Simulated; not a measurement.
**C2H4FGa: ladder of methods at one geometry**

How do the methods compare on C2H4FGa, in result and in cost? The task is a ladder of methods at one geometry, for C2H4FGa. SMILES: F[CH]1[CH2][GaH]1.

Computed with an electronic-structure code through its Python package. The levels of theory stand in the script.

## 1. The structure

Bond lengths: F1–C2 1.398 Å, C2–C3 1.497 Å, C2–Ga4 1.888 Å, C3–Ga4 1.742 Å, C2–H5 1.100 Å, C3–H6 1.120 Å, C3–H7 1.146 Å, Ga4–H8 1.574 Å. Angles (14 of 15 angles, heavy atoms first): F1–C2–C3 108.9°, F1–C2–Ga4 151.0°, C3–C2–Ga4 60.7°, C2–C3–Ga4 70.8°, C2–Ga4–C3 48.5°, F1–C2–H5 111.9°, C3–C2–H5 109.8°, Ga4–C2–H5 97.0°, C2–C3–H6 109.7°, C2–C3–H7 110.8°, Ga4–C3–H6 92.2°, Ga4–C3–H7 160.0°, C2–Ga4–H8 110.8°, C3–Ga4–H8 81.7°.

No structure file is read: the coordinates are typed or built in the script.

## 2. The code

Input file methods_c2h4fga.py:

```python
from dataclasses import dataclass

import dft as az


@dataclass(frozen=True)
class Options:
    basis: str = 'def2-SVP'


opts = Options()

molecule = (
    az.Crystal.molecule()
    .atom('F', (1.1313, 1.18, -1.246))
    .atom('C', (0.006, 0.4788, -0.8028))
    .atom('C', (0.3432, -0.2165, 0.4793))
    .atom('Ga', (-0.8666, -1.1384, -0.3708))
    .atom('H', (-0.8584, 1.1423, -0.6511))
    .atom('H', (1.1281, -0.9932, 0.2918))
    .atom('H', (0.8112, 0.5142, 1.2275))
    .atom('H', (-1.6027, -1.0244, 1.0163))
)

model = molecule.calculation().basis(gaussian=opts.basis)

methods = ['mp2', 'ccsd', 'ccsd_t']
reports = [model.correlation(m).run(threads=1, backend='cpu').report for m in methods]
print(f'Hartree-Fock reference {reports[0]["reference_energy_ev"] / 27.211386246:.6f} Ha')
best = reports[-1]['free_energy_ev'] - reports[-1]['reference_energy_ev']
for method, each in zip(methods, reports):
    gained = each['free_energy_ev'] - each['reference_energy_ev']
    print(f'{method:8s} total {each["free_energy_ev"] / 27.211386246:.6f} Ha  correlation {gained:9.4f} eV  ({100 * gained / best:.1f} % of the last)')
```

## 3. What the engine is handed

The package turns the script's settings into the engine's input (first run):

```yaml
crystal:
  periodic: [false, false, false]
  atoms:
    - { symbol: F, position_ang: [1.1313, 1.18, -1.246] }
    - { symbol: C, position_ang: [0.006, 0.4788, -0.8028] }
    - { symbol: C, position_ang: [0.3432, -0.2165, 0.4793] }
    - { symbol: Ga, position_ang: [-0.8666, -1.1384, -0.3708] }
    - { symbol: H, position_ang: [-0.8584, 1.1423, -0.6511] }
    - { symbol: H, position_ang: [1.1281, -0.9932, 0.2918] }
    - { symbol: H, position_ang: [0.8112, 0.5142, 1.2275] }
    - { symbol: H, position_ang: [-1.6027, -1.0244, 1.0163] }
basis:
  gaussian:
    orbitals: def2-SVP
correlation:
  method: mp2
```

## 4. Running it

Launch:

```console
> python methods_c2h4fga.py
```

Log:

```text
Hartree-Fock reference -2100.093974 Ha
mp2      total -2100.790404 Ha  correlation  -18.9508 eV  (94.0 % of the last)
ccsd     total -2100.809204 Ha  correlation  -19.4624 eV  (96.5 % of the last)
ccsd_t   total -2100.834858 Ha  correlation  -20.1605 eV  (100.0 % of the last)
```

Wall time 29 s (1 thread of Arm Neoverse V1, shared host); peak memory 0.4 GiB.

## 5. Inputs of later runs

The engine's inputs for the other runs:

Run 2, against run 1:

```diff
@@ -16 +16 @@
-  method: mp2
+  method: ccsd
```

Run 3, against run 1:

```diff
@@ -16 +16 @@
-  method: mp2
+  method: ccsd_t
```

## 6. What each run gave

The 3 runs, in the order started:

```
run  method  energy (eV)  iterations in all  CPU time (s)
  1     mp2  -57165.4191                 19           1.9
  2    ccsd  -57165.9307                 40            11
  3  ccsd_t  -57166.6288                 40            16
```

Correlation energies (total less mean field):

```
method  correlation (eV)  share of the last  miss against the last (eV)  CPU time (s)
   mp2           -18.951             94.0 %                      +1.210           1.9
  ccsd           -19.462             96.5 %                      +0.698            11
ccsd_t           -20.160            100.0 %                      +0.000            16
```

## 7. Summary of results

```
                    quantity       value
               runs compared           3
correlation energy, last run  -20.160 eV
```

mp2 catches 94 % of the correlation energy of ccsd_t. The dearest, run 3 (ccsd_t), took some 8.5 times as long as run 1 (mp2). Notes:
- The geometry is a force-field or estimated start, not a minimum of this method, and the basis set is short of its limit. A lower total doesn't mark the better method: functionals have no common bound, and MP2 and coupled cluster aren't variational.
- Inner cores stay frozen; a filled d shell under the valence of the heavier atoms is correlated with it.
